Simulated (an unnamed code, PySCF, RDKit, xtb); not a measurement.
**Isomers of C3H13BSSi, a sample narrowed down**

Which of a sample of isomers of C3H13BSSi is the most stable in the gas at 298.15 K, and what are its properties? The sample is small against all isomers, and the most stable one of this formula need not be in it.

The funnel: GFN2-xTB relaxations, single points with a density functional, relaxations at B3LYP/def2-SVP, harmonic vibrations (at GFN2-xTB), and a last energy at a higher level. All values are calculated.

### 1 Drawing up candidates

Isomers were taken from a list of plausible structures; this is a sample, not all of them. That gives 4 candidates.

```tsv
label	SMILES	spin
c030	C[BH2-][S@+]([SiH3])CC	singlet
c057	CC[BH2-][S@+](C)[SiH3]	singlet
c359	C[S+](C)[BH2-]C[SiH3]	singlet
c404	[BH3-][S@+](C)CC[SiH3]	singlet
```

Candidates are built by distance geometry, with a force field where one applies, in up to four conformers (letters a to d).

### 2 Cheap relaxation of all starts

All 16 starts are relaxed the same way. One of them, c030a (taken from a list of plausible isomers, embedded by distance geometry and UFF), in full:

start.xyz

```xyz
19
c030a
C      0.365057    -2.407737    -1.481346
C     -0.325427     1.264735     0.739000
C     -1.260491     2.470333     0.523063
B      0.676050    -1.321908    -0.348245
S     -0.130925     0.286841    -0.729366
Si     0.898442     1.292681    -2.233257
H      0.870213    -3.399317    -1.188245
H      0.735142    -2.069135    -2.428643
H     -0.691087    -2.539788    -1.465825
H      1.922206    -1.117714    -0.340316
H      0.355176    -1.760085     0.709221
H      0.187818     2.547830    -2.647080
H      2.225953     1.658279    -1.723029
H      1.058625     0.466236    -3.429905
H      0.680338     1.673413     1.023581
H     -0.659244     0.678949     1.570729
H     -0.876622     3.126754    -0.252593
H     -2.270732     2.057253     0.231966
H     -1.338789     3.001045     1.464340
```

Run with:

```
$ xtb start.xyz --gfn 2 --opt
```

The log of the run (excerpt; [...] marks lines left out):

```text
* xtb version 6.7.1
[...]
          :  # basis functions                  49          :
[...]
          :  # electrons                        38          :
[...]
          :  Hamiltonian                  GFN2-xTB          :
[...]
          :  net charge                          0          :
          :  unpaired electrons                  0          :
[...]
   *** convergence criteria satisfied after 13 iterations ***
[...]
   *** GEOMETRY OPTIMIZATION CONVERGED AFTER 23 ITERATIONS ***
[...]
   *** convergence criteria satisfied after 3 iterations ***
[...]
         ::                     SUMMARY                     ::
         :::::::::::::::::::::::::::::::::::::::::::::::::::::
         :: total energy             -19.278209802502 Eh    ::
         :: gradient norm              0.000870658953 Eh/a0 ::
         :: HOMO-LUMO gap              3.843366182591 eV    ::
         ::.................................................::
         :: SCC energy               -19.501969046451 Eh    ::
         :: -> isotropic ES            0.056307194733 Eh    ::
         :: -> anisotropic ES          0.004139717372 Eh    ::
         :: -> anisotropic XC          0.005872697985 Eh    ::
         :: -> dispersion             -0.014944408645 Eh    ::
         :: repulsion energy           0.223759243949 Eh    ::
         :: add. restraining           0.000000000000 Eh    ::
         :: total charge               0.000000000000 e     ::
         :::::::::::::::::::::::::::::::::::::::::::::::::::::
[...]
        19        2.0000           -0.3723171             -10.1313 (HOMO)
        20                         -0.2310760              -6.2879 (LUMO)
[...]
          | TOTAL ENERGY              -19.278209802502 Eh   |
          | GRADIENT NORM               0.000870658953 Eh/α |
          | HOMO-LUMO GAP               3.843366182591 eV   |
           -------------------------------------------------
[...]
```

### 3 Distinct minima at GFN2-xTB

16 of the 16 relaxations converged. 16 distinct structures remain:

```tsv
label	start	SMILES after	spin	energy (kcal/mol)
c030a	drawn	C[BH2-][S@+]([SiH3])CC	singlet	0.0
c030c	drawn	C[BH2-][S@+]([SiH3])CC	singlet	0.0
c030d	drawn	C[BH2-][S@+]([SiH3])CC	singlet	0.2
c030b	drawn	C[BH2-][S@+]([SiH3])CC	singlet	0.2
c057c	drawn	CC[BH2-][S@+](C)[SiH3]	singlet	2.7
c057b	drawn	CC[BH2-][S@+](C)[SiH3]	singlet	2.9
c057a	drawn	CC[BH2-][S@+](C)[SiH3]	singlet	3.4
c057d	drawn	CC[BH2-][S@+](C)[SiH3]	singlet	4.6
c404a	drawn	[BH3-][S@+](C)CC[SiH3]	singlet	15.7
c404c	drawn	[BH3-][S@+](C)CC[SiH3]	singlet	16.1
c404b	drawn	[BH3-][S@+](C)CC[SiH3]	singlet	16.1
c404d	drawn	[BH3-][S@+](C)CC[SiH3]	singlet	16.7
c359a	drawn	C[S+](C)[BH2-]C[SiH3]	singlet	23.2
c359c	drawn	C[S+](C)[BH2-]C[SiH3]	singlet	23.3
c359b	drawn	C[S+](C)[BH2-]C[SiH3]	singlet	23.5
c359d	drawn	C[S+](C)[BH2-]C[SiH3]	singlet	23.9
```

### 4 Second filter: single points

A choice of the minima (the low ones first, few conformers of a pattern, up to a cap) and the lowest that fell apart get a single point at r2SCAN-D4/def2-SVP on the tight-binding geometry, and one at HF/STO-3G for comparison. The lowest singlets are also tried as triplets at the same geometry (label ending in t). Within 30 kcal/mol but not screened, among others: c030d, c030b, c057a, c057d, c404b, c404d, c359b, c359d. The first, c030a:

input.yaml

```yaml
crystal:
  periodic: [false, false, false]
  atoms:
    - {symbol: C, position_ang: [0.535842, -2.452236, -1.495592]}
    - {symbol: C, position_ang: [-0.418984, 1.194656, 0.687687]}
    - {symbol: C, position_ang: [-1.003928, 2.584365, 0.539140]}
    - {symbol: B, position_ang: [0.686649, -1.354688, -0.329792]}
    - {symbol: S, position_ang: [-0.590189, 0.184703, -0.833137]}
    - {symbol: Si, position_ang: [0.704713, 1.289763, -2.209920]}
    - {symbol: H, position_ang: [1.136162, -3.328842, -1.256218]}
    - {symbol: H, position_ang: [0.871191, -2.098706, -2.471378]}
    - {symbol: H, position_ang: [-0.492220, -2.794818, -1.611708]}
    - {symbol: H, position_ang: [1.744732, -0.802282, -0.280211]}
    - {symbol: H, position_ang: [0.253815, -1.677199, 0.727031]}
    - {symbol: H, position_ang: [-0.159845, 2.320128, -2.778461]}
    - {symbol: H, position_ang: [1.775593, 1.874065, -1.412200]}
    - {symbol: H, position_ang: [1.141345, 0.326464, -3.202946]}
    - {symbol: H, position_ang: [0.638812, 1.221340, 0.946012]}
    - {symbol: H, position_ang: [-0.949625, 0.629118, 1.452772]}
    - {symbol: H, position_ang: [-0.448817, 3.165071, -0.195207]}
    - {symbol: H, position_ang: [-2.042529, 2.525554, 0.222720]}
    - {symbol: H, position_ang: [-0.961012, 3.102210, 1.495457]}
basis:
  gaussian:
    orbitals: def2-SVP
magnetization:
  spin_polarized: false
  initial_magnetization: 0
hamiltonian:
  xc: r2scan
  dispersion: d4
scf:
  lower_state_search: "off"
```

Run with:

```
$ dft run input.yaml --threads 4 --pin off --max-ram 7830MiB --events-out events.jsonl --progress --plain --runs-dir runs
```

The log of the run (excerpt; [...] marks lines left out):

```text
Warning: RAYON_NUM_THREADS=4 ignored (pool sized by the plan → 4); use --threads N
Functional definition: r2SCAN
  name "r2SCAN"
[...]
1783 factors; their error is unknown
[...]
mean field -22699.74701758 eV, -834.2003164550 hartree, gradient 3.5e-6 eV, S^2 0.000000; 0 other end points of the search recorded, 0 dependent functions left out
reference -22699.74703054 eV, -834.2003169313 hartree; 33, 33 occupied and 124, 124 virtual orbitals, 1783 factors
Total energy: -22699.87572785 eV, -834.2050464700 hartree
Checks for a lower state left out: stability, starts, cluster_reference, orbital_swaps, neighbouring_geometries, increment
```

Run time: 2.1 s. Hardware: 4 threads of Arm Neoverse V2, shared host; peak memory 0.22 GiB.

Relative energies in kcal/mol, each column from its lowest structure that stays in one piece:

```tsv
label	SMILES	spin	GFN2-xTB	HF/STO-3G	r2SCAN-D4/def2-SVP
c030a	C[BH2-][S@+]([SiH3])CC	singlet	0.0	0.0	0.0
c030c	C[BH2-][S@+]([SiH3])CC	singlet	0.0	0.7	0.4
c057c	CC[BH2-][S@+](C)[SiH3]	singlet	2.7	0.5	2.7
c057b	CC[BH2-][S@+](C)[SiH3]	singlet	2.9	2.2	3.2
c359a	C[S+](C)[BH2-]C[SiH3]	singlet	23.2	8.1	7.5
c359c	C[S+](C)[BH2-]C[SiH3]	singlet	23.3	10.8	7.7
c404a	[BH3-][S@+](C)CC[SiH3]	singlet	15.7	13.2	16.6
c404c	[BH3-][S@+](C)CC[SiH3]	singlet	16.1	14.9	16.8
c030at	C[BH2-][S@+]([SiH3])CC	triplet	–	–	136.4
c057ct	CC[BH2-][S@+](C)[SiH3]	triplet	–	–	139.0
```

Measured from c030a, GFN2-xTB misplaces c359a by 16 kcal/mol against r2SCAN-D4/def2-SVP, so minima dropped on its energies alone could hide the lowest isomer.

### 5 Refinement at B3LYP/def2-SVP

4 candidates are relaxed at B3LYP/def2-SVP (chosen among the lowest in one piece, one conformer a pattern). The first, c030a:

input.yaml: that of step 4 with these lines changed.

```diff
@@ -25,9 +25,7 @@
     orbitals: def2-SVP
-magnetization:
-  spin_polarized: false
-  initial_magnetization: 0
 hamiltonian:
-  xc: r2scan
-  dispersion: d4
+  xc: {name: B3LYP}
 scf:
   lower_state_search: "off"
+relax:
+  f_tol: 0.006
```

Run with:

```
$ dft run input.yaml --threads 4 --pin off --max-ram 7830MiB --events-out events.jsonl --progress --plain --runs-dir runs
```

The log of the run:

```text
Warning: RAYON_NUM_THREADS=4 ignored (pool sized by the plan → 4); use --threads N
The last accepted step is kept in runs//last_step.txt (removed where the run ends without a failure and the disk answers)
Functional definition: B3LYP
  name "B3LYP"
  parameter a0 = 0.2
  parameter ax = 0.72
  parameter ac = 0.81
  exchange = (1 - a0 - ax)*slater_x + ax*b88_x + a0*exact_x
  correlation = (1 - ac)*vwn_rpa_c + ac*lyp_c
these checks for a lower state are left out or cut short: stability, starts, cluster_reference, orbital_swaps, neighbouring_geometries, increment
1723 factors; integrals over basis functions are off by at most 3.3e-4 eV
mean field evaluation 1: about -22693.0780 eV, gradient 6.7e1 eV
mean field evaluation 2: about -22686.7747 eV, gradient 8.1e1 eV
mean field evaluation 4: about -22705.0715 eV, gradient 3.1e0 eV
mean field evaluation 8: about -22705.1224 eV, gradient 1.9e-1 eV
mean field evaluation 16: about -22705.1225 eV, gradient 1.0e-5 eV
mean field -22705.12251018 eV, -834.3978621644 hartree, gradient 1.5e-6 eV, S^2 0.000000; 0 other end points of the search recorded, 0 dependent functions left out
the calculation of the forces begins
reference -22705.12282355 eV, -834.3978736804 hartree; 33, 33 occupied and 124, 124 virtual orbitals, 1723 factors
relax step   1: F+E_penalty+E_count = -22705.12251018 eV  Δ(F+E_penalty+E_count) = +0.000e0 eV  max|allowed force component| = 8.927e-1 eV/Å  Δτ_max = 0.0000 Å  (16 SCF iters, accepted)
these checks for a lower state are left out or cut short: stability, starts, cluster_reference, orbital_swaps, neighbouring_geometries, increment
1723 factors; integrals over basis functions are off by at most 3.5e-4 eV
mean field -22705.23370747 eV, -834.4019485893 hartree, gradient 1.3e-6 eV, S^2 0.000000; 0 other end points of the search recorded, 0 dependent functions left out
the calculation of the forces begins
reference -22705.23402650 eV, -834.4019603135 hartree; 33, 33 occupied and 124, 124 virtual orbitals, 1723 factors
relax step   2: F+E_penalty+E_count = -22705.23370747 eV  Δ(F+E_penalty+E_count) = -1.112e-1 eV  max|allowed force component| = 4.237e-1 eV/Å  Δτ_max = 0.1596 Å  (18 SCF iters, accepted)
these checks for a lower state are left out or cut short: stability, starts, cluster_reference, orbital_swaps, neighbouring_geometries, increment
1723 factors; integrals over basis functions are off by at most 3.6e-4 eV
mean field evaluation 32: about -22705.2561 eV, gradient 2.5e-6 eV
mean field -22705.25613924 eV, -834.4027729417 hartree, gradient 2.5e-6 eV, S^2 0.000000; 0 other end points of the search recorded, 0 dependent functions left out
the calculation of the forces begins
reference -22705.25645768 eV, -834.4027846440 hartree; 33, 33 occupied and 124, 124 virtual orbitals, 1723 factors
relax step   3: F+E_penalty+E_count = -22705.25613924 eV  Δ(F+E_penalty+E_count) = -2.243e-2 eV  max|allowed force component| = 1.662e-1 eV/Å  Δτ_max = 0.0482 Å  (19 SCF iters, accepted)
[... from here on, the SCF cycles and remarks between the steps are left out ...]
relax step   4: F+E_penalty+E_count = -22705.25883130 eV  Δ(F+E_penalty+E_count) = -2.692e-3 eV  max|allowed force component| = 1.135e-1 eV/Å  Δτ_max = 0.0216 Å  (19 SCF iters, accepted)
relax step   5: F+E_penalty+E_count = -22705.26127071 eV  Δ(F+E_penalty+E_count) = -2.439e-3 eV  max|allowed force component| = 4.189e-2 eV/Å  Δτ_max = 0.0403 Å  (18 SCF iters, accepted)
relax step   6: F+E_penalty+E_count = -22705.26251371 eV  Δ(F+E_penalty+E_count) = -1.243e-3 eV  max|allowed force component| = 3.977e-2 eV/Å  Δτ_max = 0.0401 Å  (18 SCF iters, accepted)
relax step   7: F+E_penalty+E_count = -22705.26344638 eV  Δ(F+E_penalty+E_count) = -9.327e-4 eV  max|allowed force component| = 4.363e-2 eV/Å  Δτ_max = 0.0453 Å  (18 SCF iters, accepted)
relax step   8: F+E_penalty+E_count = -22705.26414559 eV  Δ(F+E_penalty+E_count) = -6.992e-4 eV  max|allowed force component| = 2.622e-2 eV/Å  Δτ_max = 0.0477 Å  (18 SCF iters, accepted)
relax step   9: F+E_penalty+E_count = -22705.26449636 eV  Δ(F+E_penalty+E_count) = -3.508e-4 eV  max|allowed force component| = 2.649e-2 eV/Å  Δτ_max = 0.0354 Å  (18 SCF iters, accepted)
relax step  10: F+E_penalty+E_count = -22705.26455250 eV  Δ(F+E_penalty+E_count) = -5.614e-5 eV  max|allowed force component| = 2.181e-2 eV/Å  Δτ_max = 0.0202 Å  (13 SCF iters, accepted)
these checks for a lower state are left out or cut short: stability, starts, cluster_reference, orbital_swaps, neighbouring_geometries, increment
1723 factors; integrals over basis functions are off by at most 3.6e-4 eV
mean field -22705.26465153 eV, -834.4030857627 hartree, gradient 3.0e-6 eV, S^2 0.000000; 0 other end points of the search recorded, 0 dependent functions left out
the calculation of the forces begins
reference -22705.26497225 eV, -834.4030975490 hartree; 33, 33 occupied and 124, 124 virtual orbitals, 1723 factors
relax step  11: F+E_penalty+E_count = -22705.26465153 eV  Δ(F+E_penalty+E_count) = -9.903e-5 eV  max|allowed force component| = 5.755e-3 eV/Å  Δτ_max = 0.0072 Å  (12 SCF iters, accepted)
Total energy: -22705.26497225 eV, -834.4030975490 hartree
Atom 0 at     0.457241    -2.541401    -1.475666 Å, force    -0.002087     0.002275    -0.002030 eV/Å
Atom 1 at    -0.413479     1.260043     0.676466 Å, force     0.000244     0.002242    -0.000403 eV/Å
Atom 2 at    -1.153299     2.587687     0.595108 Å, force     0.000445    -0.003119    -0.000484 eV/Å
Atom 3 at     0.755373    -1.395185    -0.396255 Å, force     0.003478    -0.002826     0.002008 eV/Å
Atom 4 at    -0.515165     0.242757    -0.864714 Å, force     0.003293     0.002853    -0.001912 eV/Å
Atom 5 at     0.816879     1.339454    -2.220350 Å, force    -0.003856     0.005755    -0.005149 eV/Å
Atom 6 at     1.095037    -3.408876    -1.222608 Å, force    -0.000258    -0.000286    -0.000719 eV/Å
Atom 7 at     0.710260    -2.270421    -2.516091 Å, force    -0.001093    -0.001745     0.003934 eV/Å
Atom 8 at    -0.584910    -2.904505    -1.464868 Å, force     0.003988     0.001384     0.000622 eV/Å
Atom 9 at     1.858553    -0.869047    -0.438249 Å, force    -0.002447    -0.002648     0.000517 eV/Å
Atom 10 at     0.350977    -1.594680     0.738312 Å, force     0.001305     0.001204    -0.003000 eV/Å
Atom 11 at     0.095950     2.504032    -2.805362 Å, force     0.003414    -0.002623     0.001147 eV/Å
Atom 12 at     1.997503     1.805151    -1.445863 Å, force    -0.004883    -0.003748     0.000707 eV/Å
Atom 13 at     1.178092     0.370173    -3.282960 Å, force    -0.001135     0.000672     0.004259 eV/Å
Atom 14 at     0.651809     1.381680     0.923328 Å, force    -0.000883    -0.000213    -0.000105 eV/Å
Atom 15 at    -0.849279     0.596080     1.437231 Å, force    -0.000375    -0.000569    -0.000219 eV/Å
Atom 16 at    -0.709642     3.265524    -0.151477 Å, force     0.000355     0.000122     0.001330 eV/Å
Atom 17 at    -2.213471     2.443673     0.336301 Å, force     0.001282     0.000688    -0.000169 eV/Å
Atom 18 at    -1.106724     3.096528     1.571766 Å, force    -0.000789     0.000583    -0.000333 eV/Å
Dipole moment:    -0.205942     0.852741    -0.025601 e Å
Checks for a lower state left out: stability, starts, cluster_reference, orbital_swaps, neighbouring_geometries, increment
```

It took 24 s on 4 threads of Arm Neoverse V2, shared host; peak memory 0.43 GiB.

Energy change by step (eV): 0.0000, -0.1112, -0.1336, -0.1363, -0.1388, -0.1400, -0.1409, -0.1416, -0.1420, -0.1420, -0.1421.

After the run. Some bond lengths: C2–C3 1.522 Å, C1–B4 1.602 Å, C2–S5 1.849 Å, B4–S5 2.125 Å, S5–Si6 2.194 Å, C1–H7 1.106 Å, C1–H8 1.105 Å, C1–H9 1.104 Å, B4–H10 1.223 Å, B4–H11 1.221 Å, Si6–H12 1.489 Å, Si6–H13 1.487 Å, Si6–H14 1.483 Å, C2–H15 1.100 Å, C2–H16 1.100 Å, C3–H17 1.102 Å. Some angles: C3–C2–S5 114.1°, C1–B4–S5 107.0°, C2–S5–B4 102.0°, C2–S5–Si6 101.9°, B4–S5–Si6 99.1°, C2–C3–H17 112.2°, C2–C3–H18 111.5°, C2–C3–H19 109.6°, C3–C2–H15 112.7°, C3–C2–H16 111.8°.

(Part 1 of 3 ends here.)
